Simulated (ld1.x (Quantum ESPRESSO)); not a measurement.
# A TM potential for Co, from input to tests

Task: generate the file, and judge it by its errors in other configurations, its logarithmic derivatives, its ghosts and its cutoff.

Program: ld1.x (Quantum ESPRESSO) 7.5. Reference atom: PBEsol, scalar-relativistic, spherical and spin-unpolarised. All values are calculated.

15 further runs of the same task are left out: 3 that didn't finish, 12 set aside as unsound or not needed.

### 1 Settings

Typed settings, in words:

* element: cobalt (Co, Z = 27)
* type: norm-conserving Troullier–Martins (Kleinman–Bylander form)
* frozen core: [Ne]
* valence charge: 17
* reference configuration: 3s2 3p6 3d7 4s1 4p1
* partial waves: 3s (bound): rc 0.75 bohr; 3p (bound): rc 0.75 bohr; 3d (bound): rc 0.85 bohr
* occupied shells without a wave: 4p, 4s
* local potential: all-electron potential smoothed inside 0.85 bohr (lloc = -1)
* core correction: a·sin(br)/r model core, default radius (core density twice the valence density)

### 2 Generation

Input file Co.in:

```
 &input
   title='Co', zed=27., rel=1, dft='PBESOL', iswitch=3,
   config='[Ar] 3d7 4s1 4p1',
   nld=3, rlderiv=0.95, eminld=-10.0, emaxld=5.0, deld=0.04
 /
 &inputp
   pseudotype=2, tm=.true., lloc=-1, rcloc=0.85,
   nlcc=.true.,
   file_pseudopw='Co.UPF', file_wfcaegen='ae.wfc', file_wfcncgen='nc.wfc', file_beta='beta', file_chi='chi'
 /
3
3S  1  0   2.00   0.00  0.75  0.75  0.0
3P  2  1   6.00   0.00  0.75  0.75  0.0
3D  3  2   7.00   0.00  0.85  0.85  0.0
 &test
   configts(1)='3s2 3p6 3d7 4s1 4p1'
 /
```

The run is started by

```
$ ld1.x < Co.in > Co.out
```

The output, Co.out (without the banner and most projector matrices):

```text
     Program LD1 v.7.5
     --------------------------- All-electron run ----------------------------

     Co
     scalar relativistic calculation

     atomic number is 27.00
     dft =PBESOL   lsd =0 sic =0 latt =0  beta=0.20 tr2=1.0E-14
     Exchange-correlation= PBESOL
                           (   1   4  10   8   0   0   0)
     mesh =1193 r(mesh) =  99.89935 a.u. xmin = -7.00 dx = 0.01250
     1 Ry =  13.60569312 eV, c = 137.03599908

     n l     nl                  e(Ry)          e(Ha)          e(eV)
     1 0     1S 1( 2.00)      -557.6643      -278.8321     -7587.4087
     2 0     2S 1( 2.00)       -66.1361       -33.0680      -899.8272
     2 1     2P 1( 6.00)       -56.6831       -28.3415      -771.2126
     3 0     3S 1( 2.00)        -7.6431        -3.8216      -103.9898
     3 1     3P 1( 6.00)        -4.9514        -2.4757       -67.3676
     3 2     3D 1( 7.00)        -0.7370        -0.3685       -10.0275
     4 0     4S 1( 1.00)        -0.4876        -0.2438        -6.6337
     4 1     4P 1( 1.00)        -0.1556        -0.0778        -2.1165

     final scf error:  5.8E-15 reached in  32 iterations

     Etot =   -2783.483325 Ry,   -1391.741663 Ha,  -37871.219934 eV

     Ekin =    2819.106275 Ry,    1409.553137 Ha,   38355.894855 eV
     Encl =   -6667.538509 Ry,   -3333.769255 Ha,  -90716.482843 eV
     Eh   =    1180.920568 Ry,     590.460284 Ha,   16067.242847 eV
     Exc  =    -115.971658 Ry,     -57.985829 Ha,   -1577.874792 eV

     normalization and overlap integrals

     s(1S/1S) =  1.000000  <r> =   0.0562  <r2> =    0.0043  r(max) =   0.0366
     s(2S/2S) =  1.000000  <r> =   0.2557  <r2> =    0.0772  r(max) =   0.2131
     s(2P/2P) =  1.000000  <r> =   0.2251  <r2> =    0.0622  r(max) =   0.1723
     s(3S/3S) =  1.000000  <r> =   0.7745  <r2> =    0.6930  r(max) =   0.6731
     s(3P/3P) =  1.000000  <r> =   0.8167  <r2> =    0.7877  r(max) =   0.6816
     s(3D/3D) =  1.000000  <r> =   1.0588  <r2> =    1.5066  r(max) =   0.6648
     s(4S/4S) =  1.000000  <r> =   2.8067  <r2> =    9.1615  r(max) =   2.2629
     s(4P/4P) =  1.000000  <r> =   4.0403  <r2> =   19.5472  r(max) =   3.0931

     ------------------------ End of All-electron run ------------------------

     --------------------- Generating NC pseudopotential ---------------------

      Generating local potential from pseudized AE potential:
      Matching radius rcloc =   0.8500

      Local pseudo, rcloc= 0.843 Estimated cut-off energy=    34.67 Ry

      Computing core charge for nlcc:

       r > 0.37 : true rho core
       r < 0.37 : rho core = a sin(br)/r    a=  55.27  b=   7.10

      Integrated core pseudo-charge :   5.90

      Wfc   3S  rcut= 0.744  Using Troullier-Martins method

      Wfc   3P  rcut= 0.744  Using Troullier-Martins method

      Wfc   3D  rcut= 0.843  Using Troullier-Martins method

     ------------------- End of pseudopotential generation -------------------

     [... the all-electron block is printed once more ...]


     Computing logarithmic derivative in   0.94926
     Computing logarithmic derivative in   0.94926
     Computing the partial wave expansion
     R is outside the sphere for l=    0 j= 0.00
     R is outside the sphere for l=    1 j= 0.00
     R is outside the sphere for l=    2 j= 0.00

     ---------------------- Testing the pseudopotential ----------------------

     Co
     scalar relativistic calculation

     atomic number is 27.00   valence charge is 17.00
     dft =PBESOL   lsd =0 sic =0 latt =0  beta=0.20 tr2=1.0E-14
     mesh =1193 r(mesh) =  99.89935 xmin = -7.00 dx = 0.01250

     n l     nl             e AE (Ry)        e PS (Ry)    De AE-PS (Ry)
     1 0     3S   1( 2.00)       -7.64311       -7.64337        0.00027
     2 1     3P   1( 6.00)       -4.95143       -4.95159        0.00016
     3 2     3D   1( 7.00)       -0.73701       -0.73696       -0.00005
     2 0     4S   1( 1.00)       -0.48757       -0.49478        0.00721  !
     3 1     4P   1( 1.00)       -0.15556       -0.15614        0.00058

     eps = 7.7E-15  iter = 14

     Etot =   -2783.483325 Ry,   -1391.741663 Ha,  -37871.219934 eV
     Etotps =  -305.483192 Ry,    -152.741596 Ha,   -4156.310563 eV

     Ekin =     167.047875 Ry,      83.523938 Ha,    2272.802126 eV
     Encl =    -675.355788 Ry,    -337.677894 Ha,   -9188.683598 eV
     Ehrt =     247.907869 Ry,     123.953934 Ha,    3372.958388 eV
     Ecxc =     -46.627845 Ry,     -23.313922 Ha,    -634.404148 eV
     (Ecc =     -14.834393 Ry,      -7.417197 Ha,    -201.832199 eV)
     Epseu=       1.544697 Ry,       0.772348 Ha,      21.016670 eV

     ---------------------- End of pseudopotential test ----------------------
```

It took 1.5 s on 1 thread of Neoverse-V1, shared host. (Generation and the later configuration tests together.)

All-electron and pseudo partial waves u(r) = r·R(r), from the program's wave files:

```csv
r (bohr),3p AE,3p PS
0.042,-0.2244,0.0108
0.085,-0.5075,0.0437
0.128,-0.6245,0.0979
0.170,-0.5735,0.1698
0.212,-0.4077,0.2583
0.255,-0.1730,0.3632
0.298,0.0841,0.4790
0.340,0.3285,0.5981
0.382,0.5493,0.7183
0.425,0.7421,0.8367
0.467,0.8945,0.9422
0.510,1.0143,1.0345
0.552,1.0983,1.1053
0.595,1.1542,1.1560
0.638,1.1841,1.1844
0.680,1.1925,1.1925
0.722,1.1842,1.1842
0.765,1.1620,1.1620
0.807,1.1300,1.1300
0.850,1.0895,1.0895
0.892,1.0445,1.0445
0.935,0.9947,0.9947
0.977,0.9440,0.9440
1.020,0.8910,0.8910
1.062,0.8392,0.8392
1.105,0.7869,0.7869
```

(Continued in part 2 of 2.)
